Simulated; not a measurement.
# TmSb2Cl2: one candidate of a structure search, part 2 of 4

The task: take a trial cell of TmSb2Cl2 to zero force and stress.

DFT PBE, scalar-relativistic, plane waves, PAW; 4f electrons in the core of a trivalent norm-conserving potential. Earlier steps stand in the parts before.

### 3 Coarse relaxation

input.yaml reads:

```yaml
crystal:
  lattice:
    - [4.85365312, 0.0, 0.0]
    - [0.0, 4.85365312, 0.0]
    - [0.0, 0.0, 6.58383755]
  atoms:
    - { symbol: Tm, position: [0.0, 0.0, 0.0] }
    - { symbol: Sb, position: [0.0, 0.5, 0.5] }
    - { symbol: Sb, position: [0.5, 0.0, 0.5] }
    - { symbol: Cl, position: [0.5, 0.5, 0.23999999] }
    - { symbol: Cl, position: [0.5, 0.5, 0.76000001] }
basis:
  ecutwfc: 690
kpoints:
  mp_grid: { grid: [4, 4, 4] }
hamiltonian:
  xc: pbe
  pseudopotentials:
    kind: paw
    paw: { Tm: "pseudopotentials/pbe/nc/lanthanide_3plus/Tm.nc.paw" }
scf:
  occupations: { method: gaussian, width: 0.1 }
  lower_state_search: "off"
output:
  forces: true
  stress: true
  eigenvalues: true
relax:
  adjacent_minimum: "off"
  f_tol: 0.04
  max_steps: 70
  cell: { stress_tol: 0.4 }
```

Run with:

```console
> dft run input.yaml --threads 1 --pin off --max-ram 2560MiB --backend cpu --events-out ev --progress --plain --runs-dir out
```

Standard output:

```text
Warning: RAYON_NUM_THREADS=1 ignored (pool sized by the plan → 1); use --threads N
Tm: read from a norm-conserving record beside PAW files; such a site has no one-centre terms, and under a hybrid no exact exchange with its core (scaled_semilocal), whatever hamiltonian.pseudopotentials.frozen_core_exchange says
Engine: dft, aarch64-unknown-linux-gnu
Pseudopotentials: kind: paw
Pseudopotential: Tm, nc, valence charge 11, recommended cutoff 680.284656 eV (normal), <dir>
Pseudopotential: Sb, paw, valence charge 15, recommended cutoff 420 eV (normal), Sb.paw
Pseudopotential: Cl, paw, valence charge 7, recommended cutoff 420 eV (normal), Cl.paw
Functional definition: PBE
  parameter kappa = 0.804
  parameter beta = 0.06672455060314922
  exchange = pbe_x(kappa = kappa, mu = beta*pi^2/3)
  correlation = pbe_c(beta = beta)
Crystal: 5 atoms, lattice volume = 155.102 Å³
Basis set: ecut = 690 eV, 6385 PW (Γ), exchange–correlation on 90×90×120 points (8 copies of the dense FFT grid, shifted against one another)
Bands: 33, of which v1, the nominal top of the filled ones, is band 28 counted from 1 (27 counted from 0)
Symmetry: 16 space group operations
Space group: P4/mmm (ITA 123), of the structure as read, at distance tolerance 5.4e-5 Å
k-points: 18 of 64
Non-local potential: Tm, projectors of the file, l = 0: 2, l = 1: 2, l = 2: 2, l = 3: 1
Non-local potential: Sb, projectors of the file, l = 0: 2, l = 1: 2, l = 2: 2, l = 3: 2
Non-local potential: Cl, projectors of the file, l = 0: 2, l = 1: 2, l = 2: 2
PAW form: soft (Blöchl's): semilocal exchange-correlation on the pseudo side does not see the compensation charge
PAW one-centre angular grid: Sb, 590 points (default); XC on 64 Gauss nodes
PAW one-centre angular grid: Cl, 110 points (default); XC on 64 Gauss nodes
Initial density: superposition of atomic densities (chi_scale 0.1, normalization cell, long waves kept (reshape's long-wave potential 0.02 eV rms))
Initial wavefunctions: pseudopotential atomic-orbital guess
Functional: x = pbe(κ = 0.804, μ = 0.2195149727645171), c = pbe(β = 0.06672455060314922)
SCF iter   1: F=—  HF=-16376.993808 eV  |F-HF|=—  |Δ(HF+E_count)|=         —  Δρ=4.92e-2  dr2=1.05e1  ethr=3.10e-3  ⟨swp⟩=5.9  Hψ=2209  notcnv=0
preconditioner: auto → Kerker (q_TF=auto, 2.295 Å⁻¹)  [metal: Δε(μ)=0.039 eV  Ē_g=6.179 eV  σ=0.100 eV  W_gap=0.21  n_scr=28 (ndim 8)  ℏωp=15.5 eV  f_vac=0.000  D(μ)=3.77/eV (n_scr^D=28)]
SCF iter   2: F=—  HF=-16375.177099 eV  |F-HF|=—  |Δ(HF+E_count)|=    1.82e0  Δρ=1.51e-2  dr2=1.38e0  ethr=3.10e-3  ⟨swp⟩=2.9  Hψ=1135  notcnv=0  defer=5
SCF iter   3: F=—  HF=-16374.884987 eV  |F-HF|=—  |Δ(HF+E_count)|=   2.92e-1  Δρ=7.67e-3  dr2=3.84e-1  ethr=2.52e-3  ⟨swp⟩=2.0  Hψ=784  notcnv=0  defer=6
SCF iter   4: F=—  HF=-16374.776607 eV  |F-HF|=—  |Δ(HF+E_count)|=   1.08e-1  Δρ=2.51e-3  dr2=2.12e-2  ethr=6.98e-4  ⟨swp⟩=2.6  Hψ=1042  notcnv=0  defer=10
SCF iter   5: F=—  HF=-16374.777012 eV  |F-HF|=—  |Δ(HF+E_count)|=   4.05e-4  Δρ=9.97e-4  dr2=2.32e-3  ethr=3.86e-5  ⟨swp⟩=2.1  Hψ=884  notcnv=0  defer=10
SCF iter   6: F=—  HF=-16374.777683 eV  |F-HF|=—  |Δ(HF+E_count)|=   6.71e-4  Δρ=2.62e-4  dr2=1.39e-4  ethr=4.21e-6  ⟨swp⟩=2.9  Hψ=1101  notcnv=0  defer=10
SCF iter   7: F=—  HF=-16374.777724 eV  |F-HF|=—  |Δ(HF+E_count)|=   4.04e-5  Δρ=1.00e-4  dr2=2.28e-5  ethr=2.52e-7  ⟨swp⟩=2.0  Hψ=1060  notcnv=0  defer=10
SCF iter   8: F=—  HF=-16374.777685 eV  |F-HF|=—  |Δ(HF+E_count)|=   3.85e-5  Δρ=2.29e-5  dr2=1.41e-6  ethr=4.14e-8  ⟨swp⟩=2.8  Hψ=1088  notcnv=0  defer=10
SCF iter   9: F=-16374.777685 eV  HF=-16374.777685 eV  |F-HF|=1.01e-8  |Δ(HF+E_count)|=   2.41e-7  Δρ=5.23e-6  dr2=7.17e-8  ethr=1.82e-10  ⟨swp⟩=8.1  Hψ=3059  notcnv=0
SCF 1 converged in 9 iterations: F = -16374.777685 eV  dr2 = 7.17e-8
relax step   1: F+E_penalty+E_count = -16374.77768525 eV  Δ(F+E_penalty+E_count) = +0.000e0 eV  max|allowed force component| = 5.572e-1 eV/Å  Δτ_max = 0.0000 Å  P = -2.070 GPa  Ω = 155.102 Å³  (9 SCF iters, dr2 threshold 1.00e-7 eV, accepted)
Crystal: 5 atoms, lattice volume = 146.714 Å³
Basis set: ecut = 690 eV, 6063 PW (Γ), exchange–correlation on 90×90×120 points (8 copies of the dense FFT grid, shifted against one another)
Initial density: handed on by an earlier stage of this run
Initial wavefunctions: those handed on with the density
iter 1 solved again at ethr=3.37e-4 eV; its pass at ethr=3.10e-3 eV (dr2=1.85e-1 eV) is discarded
SCF iter   1: F=—  HF=-16375.070001 eV  |F-HF|=—  |Δ(HF+E_count)|=         —  Δρ=5.69e-3  dr2=1.86e-1  ethr=3.37e-4  ⟨swp⟩=1.0  Hψ=3090  notcnv=0
preconditioner: auto → Kerker (q_TF=auto, 2.317 Å⁻¹)  [metal: Δε(μ)=0.060 eV  Ē_g=5.545 eV  σ=0.100 eV  W_gap=0.30  n_scr=28 (ndim 8)  ℏωp=14.7 eV  f_vac=0.000  D(μ)=2.88/eV (n_scr^D=18)]
SCF iter   2: F=—  HF=-16375.041849 eV  |F-HF|=—  |Δ(HF+E_count)|=   2.82e-2  Δρ=3.18e-3  dr2=6.97e-2  ethr=3.37e-4  ⟨swp⟩=1.2  Hψ=598  notcnv=0
SCF iter   3: F=—  HF=-16375.025925 eV  |F-HF|=—  |Δ(HF+E_count)|=   1.59e-2  Δρ=9.34e-4  dr2=3.73e-3  ethr=1.27e-4  ⟨swp⟩=2.0  Hψ=758  notcnv=0
SCF iter   4: F=—  HF=-16375.025364 eV  |F-HF|=—  |Δ(HF+E_count)|=   5.61e-4  Δρ=3.38e-4  dr2=3.82e-4  ethr=6.79e-6  ⟨swp⟩=1.9  Hψ=761  notcnv=0
SCF iter   5: F=—  HF=-16375.025349 eV  |F-HF|=—  |Δ(HF+E_count)|=   1.58e-5  Δρ=1.05e-4  dr2=2.33e-5  ethr=6.95e-7  ⟨swp⟩=2.0  Hψ=778  notcnv=0  defer=1
SCF iter   6: F=—  HF=-16375.025363 eV  |F-HF|=—  |Δ(HF+E_count)|=   1.40e-5  Δρ=2.49e-5  dr2=1.06e-6  ethr=4.24e-8  ⟨swp⟩=2.0  Hψ=820  notcnv=0  defer=1
SCF iter   7: F=-16375.025363 eV  HF=-16375.025363 eV  |F-HF|=3.38e-8  |Δ(HF+E_count)|=   5.37e-7  Δρ=7.57e-6  dr2=1.28e-7  ethr=9.09e-10  ⟨swp⟩=7.9  Hψ=2596  notcnv=0
the search or the solves at the SCF's close seem to have found levels that the self-consistency loop had missed (the run counts 1). By its estimate they hold under 1e-12 electrons; where the run keeps them, the occupations were computed again with them
SCF 2 converged in 7 iterations: F = -16375.025363 eV  dr2 = 1.28e-7
relax step   2: F+E_penalty+E_count = -16375.02536315 eV  Δ(F+E_penalty+E_count) = -2.477e-1 eV  max|allowed force component| = 1.098e-1 eV/Å  Δτ_max = 0.1087 Å  P = -1.427 GPa  Ω = 146.714 Å³  energy of the carried Pulay correction = +3.360e-3 eV  (7 SCF iters, dr2 threshold 5.00e-7 eV, accepted)
Crystal: 5 atoms, lattice volume = 137.834 Å³
Basis set: ecut = 690 eV, 5709 PW (Γ), exchange–correlation on 90×90×120 points (8 copies of the dense FFT grid, shifted against one another)
iter 1 solved again at ethr=1.77e-4 eV; its pass at ethr=3.10e-3 eV (dr2=9.76e-2 eV) is discarded
SCF iter   1: F=—  HF=-16375.097554 eV  |F-HF|=—  |Δ(HF+E_count)|=         —  Δρ=4.20e-3  dr2=9.75e-2  ethr=1.77e-4  ⟨swp⟩=1.3  Hψ=3454  notcnv=0
preconditioner: auto → Resta (q_TF=auto, 2.341 Å⁻¹)  ε∞=8.1  [insulator: Δε(μ)=0.166 eV  Ē_g=5.698 eV  σ=0.100 eV  W_gap=0.74  n_scr=28 (ndim 8)  ℏωp=15.2 eV  f_vac=0.000  D(μ)=2.66/eV (n_scr^D=18)  ε∞_Penn≈8.1]
SCF iter   2: F=—  HF=-16375.077832 eV  |F-HF|=—  |Δ(HF+E_count)|=   1.97e-2  Δρ=2.08e-3  dr2=1.89e-2  ethr=1.77e-4  ⟨swp⟩=1.8  Hψ=648  notcnv=0
SCF iter   3: F=—  HF=-16375.072637 eV  |F-HF|=—  |Δ(HF+E_count)|=   5.20e-3  Δρ=7.53e-4  dr2=1.97e-3  ethr=3.43e-5  ⟨swp⟩=2.0  Hψ=674  notcnv=0
SCF iter   4: F=—  HF=-16375.072217 eV  |F-HF|=—  |Δ(HF+E_count)|=   4.19e-4  Δρ=1.88e-4  dr2=4.59e-5  ethr=3.59e-6  ⟨swp⟩=2.1  Hψ=820  notcnv=0
SCF iter   5: F=—  HF=-16375.072193 eV  |F-HF|=—  |Δ(HF+E_count)|=   2.48e-5  Δρ=4.68e-5  dr2=3.59e-6  ethr=8.35e-8  ⟨swp⟩=2.0  Hψ=831  notcnv=0
SCF iter   6: F=-16375.072194 eV  HF=-16375.072194 eV  |F-HF|=4.82e-8  |Δ(HF+E_count)|=   1.64e-6  Δρ=9.29e-6  dr2=1.36e-7  ethr=9.09e-10  ⟨swp⟩=8.3  Hψ=2944  notcnv=0
SCF 3 converged in 6 iterations: F = -16375.072194 eV  dr2 = 1.36e-7
relax step   3: F+E_penalty+E_count = -16375.07219434 eV  Δ(F+E_penalty+E_count) = -4.683e-2 eV  max|allowed force component| = 3.301e-1 eV/Å  Δτ_max = 0.0081 Å  P = +1.162 GPa  Ω = 137.834 Å³  energy of the carried Pulay correction = +7.128e-3 eV  (6 SCF iters, dr2 threshold 5.00e-7 eV, accepted)
Crystal: 5 atoms, lattice volume = 140.640 Å³
Basis set: ecut = 690 eV, 5837 PW (Γ), exchange–correlation on 90×90×120 points (8 copies of the dense FFT grid, shifted against one another)
iter 1 solved again at ethr=4.75e-5 eV; its pass at ethr=3.10e-3 eV (dr2=2.61e-2 eV) is discarded
SCF iter   1: F=—  HF=-16375.105541 eV  |F-HF|=—  |Δ(HF+E_count)|=         —  Δρ=2.21e-3  dr2=2.61e-2  ethr=4.75e-5  ⟨swp⟩=1.1  Hψ=3062  notcnv=0
preconditioner: auto → Kerker (q_TF=auto, 2.333 Å⁻¹)  [metal: Δε(μ)=0.093 eV  Ē_g=5.774 eV  σ=0.100 eV  W_gap=0.49  n_scr=28 (ndim 8)  ℏωp=15.0 eV  f_vac=0.000  D(μ)=3.31/eV (n_scr^D=18)]
SCF iter   2: F=—  HF=-16375.101392 eV  |F-HF|=—  |Δ(HF+E_count)|=   4.15e-3  Δρ=1.22e-3  dr2=9.80e-3  ethr=4.74e-5  ⟨swp⟩=1.3  Hψ=599  notcnv=0
preconditioner: auto → Resta (q_TF=auto, 2.333 Å⁻¹)  ε∞=7.8  [insulator: Δε(μ)=0.100 eV  Ē_g=5.767 eV  σ=0.100 eV  W_gap=0.52  n_scr=28 (ndim 8)  ℏωp=15.0 eV  f_vac=0.000  D(μ)=3.30/eV (n_scr^D=18)  ε∞_Penn≈7.8]
SCF iter   3: F=—  HF=-16375.099054 eV  |F-HF|=—  |Δ(HF+E_count)|=   2.34e-3  Δρ=3.27e-4  dr2=3.49e-4  ethr=1.78e-5  ⟨swp⟩=2.0  Hψ=769  notcnv=0
SCF iter   4: F=—  HF=-16375.098961 eV  |F-HF|=—  |Δ(HF+E_count)|=   9.37e-5  Δρ=1.17e-4  dr2=4.24e-5  ethr=6.35e-7  ⟨swp⟩=2.1  Hψ=785  notcnv=0
SCF iter   5: F=—  HF=-16375.098960 eV  |F-HF|=—  |Δ(HF+E_count)|=   5.69e-7  Δρ=3.80e-5  dr2=2.39e-6  ethr=7.72e-8  ⟨swp⟩=2.0  Hψ=795  notcnv=0
SCF iter   6: F=-16375.098962 eV  HF=-16375.098962 eV  |F-HF|=1.86e-8  |Δ(HF+E_count)|=   1.56e-6  Δρ=8.17e-6  dr2=9.34e-8  ethr=9.09e-10  ⟨swp⟩=7.3  Hψ=2703  notcnv=0
SCF 4 converged in 6 iterations: F = -16375.098962 eV  dr2 = 9.34e-8
relax step   4: F+E_penalty+E_count = -16375.09896162 eV  Δ(F+E_penalty+E_count) = -2.677e-2 eV  max|allowed force component| = 1.649e-2 eV/Å  Δτ_max = 0.0431 Å  P = +0.501 GPa  Ω = 140.640 Å³  energy of the carried Pulay correction = +5.913e-3 eV  (6 SCF iters, dr2 threshold 5.00e-7 eV, accepted)
Crystal: 5 atoms, lattice volume = 143.386 Å³
Basis set: ecut = 690 eV, 5925 PW (Γ), exchange–correlation on 90×90×120 points (8 copies of the dense FFT grid, shifted against one another)
iter 1 solved again at ethr=4.57e-5 eV; its pass at ethr=3.10e-3 eV (dr2=2.51e-2 eV) is discarded
SCF iter   1: F=—  HF=-16375.120974 eV  |F-HF|=—  |Δ(HF+E_count)|=         —  Δρ=2.80e-3  dr2=2.59e-2  ethr=4.57e-5  ⟨swp⟩=2.6  Hψ=3628  notcnv=0
preconditioner: auto → Kerker (q_TF=auto, 2.326 Å⁻¹)  [metal: Δε(μ)=0.036 eV  Ē_g=5.709 eV  σ=0.100 eV  W_gap=0.20  n_scr=28 (ndim 8)  ℏωp=14.9 eV  f_vac=0.000  D(μ)=4.07/eV (n_scr^D=28)]
SCF iter   2: F=—  HF=-16375.116644 eV  |F-HF|=—  |Δ(HF+E_count)|=   4.33e-3  Δρ=1.49e-3  dr2=8.51e-3  ethr=4.57e-5  ⟨swp⟩=1.6  Hψ=611  notcnv=0
SCF iter   3: F=—  HF=-16375.114779 eV  |F-HF|=—  |Δ(HF+E_count)|=   1.86e-3  Δρ=3.40e-4  dr2=5.70e-4  ethr=1.55e-5  ⟨swp⟩=2.0  Hψ=769  notcnv=0
SCF iter   4: F=—  HF=-16375.114669 eV  |F-HF|=—  |Δ(HF+E_count)|=   1.10e-4  Δρ=1.08e-4  dr2=5.06e-5  ethr=1.04e-6  ⟨swp⟩=2.0  Hψ=796  notcnv=0
SCF iter   5: F=—  HF=-16375.114612 eV  |F-HF|=—  |Δ(HF+E_count)|=   5.69e-5  Δρ=3.73e-5  dr2=4.30e-6  ethr=9.20e-8  ⟨swp⟩=2.5  Hψ=820  notcnv=0
SCF iter   6: F=-16375.114613 eV  HF=-16375.114613 eV  |F-HF|=4.01e-8  |Δ(HF+E_count)|=   6.63e-7  Δρ=1.38e-5  dr2=2.86e-7  ethr=9.09e-10  ⟨swp⟩=7.4  Hψ=2835  notcnv=0
SCF 5 converged in 6 iterations: F = -16375.114613 eV  dr2 = 2.86e-7
relax step   5: F+E_penalty+E_count = -16375.11461298 eV  Δ(F+E_penalty+E_count) = -1.565e-2 eV  max|allowed force component| = 1.559e-3 eV/Å  Δτ_max = 0.0323 Å  P = -0.096 GPa  Ω = 143.386 Å³  energy of the carried Pulay correction = +4.746e-3 eV  (6 SCF iters, dr2 threshold 5.00e-7 eV, accepted)
Basis set: ecut = 690 eV, 5925 PW (Γ), exchange–correlation on 90×90×108 points (8 copies of the dense FFT grid, shifted against one another)
Initial wavefunctions: pseudopotential atomic-orbital guess (no wavefunctions were taken with the density)
iter 1 solved again at ethr=1.48e-7 eV; its pass at ethr=3.10e-3 eV (dr2=8.13e-5 eV) is discarded
SCF iter   1: F=—  HF=-16375.113651 eV  |F-HF|=—  |Δ(HF+E_count)|=         —  Δρ=1.54e-4  dr2=2.20e-6  ethr=1.48e-7  ⟨swp⟩=3.7  Hψ=4106  notcnv=0
preconditioner: auto → Kerker (q_TF=auto, 2.326 Å⁻¹)  [metal: Δε(μ)=0.023 eV  Ē_g=5.682 eV  σ=0.100 eV  W_gap=0.13  n_scr=28 (ndim 8)  ℏωp=14.9 eV  f_vac=0.000  D(μ)=4.11/eV (n_scr^D=28)]
SCF iter   2: F=—  HF=-16375.113679 eV  |F-HF|=—  |Δ(HF+E_count)|=   2.76e-5  Δρ=7.97e-5  dr2=6.08e-7  ethr=4.00e-9  ⟨swp⟩=2.0  Hψ=875  notcnv=0
SCF iter   3: F=—  HF=-16375.113682 eV  |F-HF|=—  |Δ(HF+E_count)|=   3.27e-6  Δρ=3.80e-6  dr2=1.83e-8  ethr=1.11e-9  ⟨swp⟩=2.0  Hψ=1087  notcnv=0
SCF iter   4: F=—  HF=-16375.113682 eV  |F-HF|=—  |Δ(HF+E_count)|=   1.11e-8  Δρ=1.31e-6  dr2=4.70e-9  ethr=5.82e-12  ⟨swp⟩=5.9  Hψ=2267  notcnv=0
SCF iter   5: F=-16375.113682 eV  HF=-16375.113682 eV  |F-HF|=1.24e-10  |Δ(HF+E_count)|=   1.46e-9  Δρ=2.88e-7  dr2=2.66e-10  ethr=5.82e-12  ⟨swp⟩=4.2  Hψ=1908  notcnv=0
SCF 6 converged in 5 iterations: F = -16375.113682 eV  dr2 = 2.66e-10
relax step   6: F+E_penalty+E_count = -16375.11368216 eV  Δ(F+E_penalty+E_count) = +9.308e-4 eV  max|allowed force component| = 1.426e-3 eV/Å  Δτ_max = 0.0000 Å  P = -0.111 GPa  Ω = 143.386 Å³  stress off target by 2.76e-1 GPa  SCF on the basis re-selected at this cell (its energy is not comparable with the rows above)  (5 SCF iters)
basis re-selected at this cell: Δ(F+E_penalty+E_count) = +9.308e-4 eV, ΔP = -0.015 GPa vs the last step (what re-selecting the basis moved, of the pressure what is left beyond the Pulay correction that the steps carried, after the strain that the cell walked since its last selection, with what the two solves' SCF thresholds leave and, on support functions, any second-order correction that the steps lacked; it is no measure of the basis error at this ecutwfc). The dense FFT grid was sized anew with the basis: this SCF ran on 45×45×54 points, the steps before it on 45×45×60, so part of this shift can come from that change (see relax.cell in the input reference). This SCF's stress stands 2.76e-1 GPa from its target on what of the cell is left free (relax.cell.stress_tol is 4.00e-1 GPa) and its largest allowed force component is 1.43e-3 eV/Å (relax.f_tol is 4.00e-2 eV/Å): within both
SCF converged after 5 iterations
Free energy (F): -16375.113682 eV
Harris-Foulkes:  -16375.113682 eV  (|F-HF|=1.24e-10)
Internal energy: -16375.093119 eV  (E = F + TS)
E sigma→0 (E₀):  -16375.103400 eV
Entropy (-TS):   -0.020564 eV (-4.113 meV/atom)
Fermi energy:    8.336344 eV
--- Per-component energies (eV) ---
  E_band       = -579.600339
  E_kinetic    = 1038.201867
  E_local      = -4680.747165  (includes V_loc(G=0)·N_el)
  E_nonlocal   = 762.337351
  E_hartree    = 1959.887160
  E_xc         = -804.414197
  E_vxc        = -642.242959  (∫ρ·V_xc dr)
  E_paw        = -10465.915586  (= ΣΔE_a)
  E_vpaw       = -976.924037  (= ΣTr[D̂ρ^β])
  E_aug_tail   = 0.000014  (compensation charges beyond the density's cutoff)
  E_ewald      = -4184.442563
  E_smearing   = -0.020564  (= −TS)
  E_closure    = 0.000000  (closes the sum)
  Σ components = -16375.113682   (vs F -16375.113682, Δ=0.00e0)
--- Forces (eV/Å), atoms counted from 1 ---
  atom   1  Tm    -0.00000000     0.00000000     0.00000000
  atom   2  Sb     0.00000000    -0.00000000     0.00000000
  atom   3  Sb     0.00000000    -0.00000000     0.00000000
  atom   4  Cl    -0.00000000     0.00000000    -0.00142568
  atom   5  Cl     0.00000000     0.00000000     0.00142568
  max |Σ_I F_I| component: 2.17e-19 eV/Å
--- Stress (GPa, compression-positive) ---
       -0.028236       0.000000       0.000000
        0.000000      -0.028236      -0.000000
        0.000000      -0.000000      -0.275889
  P = ⅓ Tr σ = -0.1108 GPa (-1.108 kbar)
--- Band table (eV; the first three rows and the last of 18) ---
  k-point 0: bands = ["-46.7632", "-21.3735", "-21.3434", "-21.3185", "-21.3026", "-21.3026", "-21.2484", "-21.1091", "-21.1002", "-21.1002", "-21.0843", "-19.3988", "-19.3988", "-19.3365", "-8.6544", "-7.4353", "-1.8473", "0.4251", "2.0913", "2.0913", "2.4525", "4.0618", "4.0618", "5.8318", "6.9679", "7.3350", "7.3350", "7.9350", "7.9712", "8.8013", "9.2738", "9.6502", "9.6679"]
  k-point 1: bands = ["-46.7632", "-21.3735", "-21.3434", "-21.3185", "-21.3026", "-21.3026", "-21.2484", "-21.1091", "-21.1003", "-21.1003", "-21.0843", "-19.3985", "-19.3985", "-19.3367", "-8.5099", "-7.6592", "-1.6566", "0.4490", "2.2065", "2.2065", "2.8027", "3.7847", "3.7847", "5.1149", "5.9634", "7.1200", "7.3878", "7.3878", "9.0586", "9.6480", "9.6480", "9.6932", "9.9332"]
  k-point 2: bands = ["-46.7632", "-21.3736", "-21.3434", "-21.3185", "-21.3026", "-21.3026", "-21.2484", "-21.1091", "-21.1004", "-21.1004", "-21.0843", "-19.3984", "-19.3984", "-19.3367", "-8.1437", "-8.1004", "-1.4629", "0.4734", "2.3613", "2.3613", "3.3770", "3.4884", "3.4884", "4.6675", "4.9256", "6.7016", "7.3867", "7.3867", "9.4263", "9.7388", "9.8530", "9.8530", "10.7283"]
  k-point 17: bands = ["-46.7632", "-21.3585", "-21.3585", "-21.3124", "-21.2943", "-21.2835", "-21.2835", "-21.1076", "-21.0947", "-21.0947", "-21.0934", "-19.4024", "-19.4024", "-19.3361", "-8.0173", "-7.9645", "-1.4851", "-1.4851", "2.5396", "2.5396", "2.9875", "3.5616", "4.1265", "5.3409", "5.3409", "7.4602", "9.0307", "9.0384", "9.0384", "9.6414", "9.7435", "9.7435", "10.0267"]
--- Relaxed structure (5 steps of the walk, 5 accepted, 1 SCFs on fresh bases) ---
  F+E_penalty+E_count = -16375.11368216 eV   max|allowed force component| = 1.426e-3 eV/Å   (the final SCF, on the basis selected at the relaxed cell)
  cell:  # Å, volume = 143.3862 Å³
    - [4.948366499799455, 2.609726251449861e-34, -1.5223403133457521e-33]
    - [3.4796350019331478e-34, 4.948366499799455, 1.8485560947769849e-34]
    - [-2.655012615968991e-33, 2.5075119150818244e-34, 5.855766247988644]
  atoms:
    - { symbol: Tm, position: [2.2116954437002008e-34, 5.227841048785506e-34, -6.323570882067611e-19] }
    - { symbol: Sb, position: [5.758096155162852e-34, 0.5, 0.5] }
    - { symbol: Sb, position: [0.5, -8.26336165775773e-34, 0.5] }
    - { symbol: Cl, position: [0.5, 0.5, 0.23619416183763364] }
    - { symbol: Cl, position: [0.5, 0.5, 0.7638058381623661] }
```

Wall time 60 s (1 thread of Arm Neoverse V2, shared host); peak memory 0.52 GiB.

Step by step:

```csv
step,E - E(step 1) (eV/cell),largest force component (eV/Å),pressure (GPa),volume (Å³)
1,0.0000,0.5572,-2.07,155.10
2,-0.2477,0.1098,-1.43,146.71
3,-0.2945,0.3301,1.16,137.83
4,-0.3213,0.0165,0.50,140.64
5,-0.3369,0.0016,-0.10,143.39
6,-0.3360,0.0014,-0.11,143.39
```

Step 1 is the start. Step 6 repeats the geometry before it on a plane-wave basis chosen anew for that cell, so its energy need not be comparable with the rows above.

|  | before | after | change |
| --- | --- | --- | --- |
| a (Å) | 4.854 | 4.948 | +2.0 % |
| b (Å) | 4.854 | 4.948 | +2.0 % |
| c (Å) | 6.584 | 5.856 | -11.1 % |
| volume (Å³/atom) | 31.02 | 28.68 | -7.6 % |
| shortest distance (Å) | 2.970 | 2.766 | -6.9 % |
| space group (0.01 Å) | P4/mmm | P4/mmm | same |

Forces and stress were held to the start's 16 operations: a distortion of lower symmetry was not tested.

[end of part 2 of 4]
